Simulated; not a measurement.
# InSb: the cost of one run

Method: DFT PBE, scalar-relativistic, plane waves, PAW.

4 further runs of the same task are left out: 1 for a known fault of the program, 2 that didn't finish, 1 set aside as unsound or not needed.

## Step 1: Starting point

The structure is cubic, space group F-43m (No. 216). Conventional cell: a = 6.854 Å, b = 6.854 Å, c = 6.854 Å, α = 90.00°, β = 90.00°, γ = 90.00°. In (site symmetry -43m) is surrounded by 4 Bi at 2.97 Å. Bi (site symmetry -43m) is surrounded by 4 In at 2.97 Å.

Coordinates:

```cif
data_structure
_symmetry_space_group_name_H-M 'P 1'
_symmetry_Int_Tables_number 1
_cell_length_a 4.8464
_cell_length_b 4.8464
_cell_length_c 4.8464
_cell_angle_alpha 60.000
_cell_angle_beta 60.000
_cell_angle_gamma 60.000
_cell_volume 80.49
loop_
_atom_site_label
_atom_site_type_symbol
_atom_site_fract_x
_atom_site_fract_y
_atom_site_fract_z
_atom_site_occupancy
In1 In 0.00000 0.00000 0.00000 1
Bi1 Bi 0.25000 0.25000 0.25000 1
```

It goes back to an entry of the Materials Project, which need not be the stable form.

It is the result of an earlier relaxation at this level (volume 40.25 Å³/atom; gap on the mesh: none (metal)).

(A quick probe on a coarse mesh, which set the mesh and smearing, is not shown.)

## Step 3: Relaxing cell and atoms (InSb, the other end member)

Contents of input.yaml:

```yaml
crystal:
  lattice:
    - [0.0, 3.3541664106, 3.3541664106]
    - [3.3541664106, 0.0, 3.3541664106]
    - [3.3541664106, 3.3541664106, 0.0]
  atoms:
    - { symbol: In, position: [0.0, 0.0, 0.0] }
    - { symbol: Sb, position: [0.25, 0.25, 0.25] }
basis:
  ecutwfc: 420
kpoints:
  mp_grid: { grid: [12, 12, 12] }
hamiltonian:
  xc: pbe
scf:
  occupations: { method: gaussian, width: 0.1 }
output:
  forces: true
  stress: true
  eigenvalues: true
relax:
  adjacent_minimum: "off"
  f_tol: 0.01
  max_steps: 60
  cell: { stress_tol: 0.1 }
```

Started as:

```sh
$ dft run input.yaml --threads 1 --pin off --max-ram 2560MiB --backend cpu --events-out ev --progress --plain --runs-dir out
```

What time and memory should one allow on 1 thread of AMD EPYC 7R43 (Zen 3), shared host?

About 59 s, with a peak of 0.48 GiB.
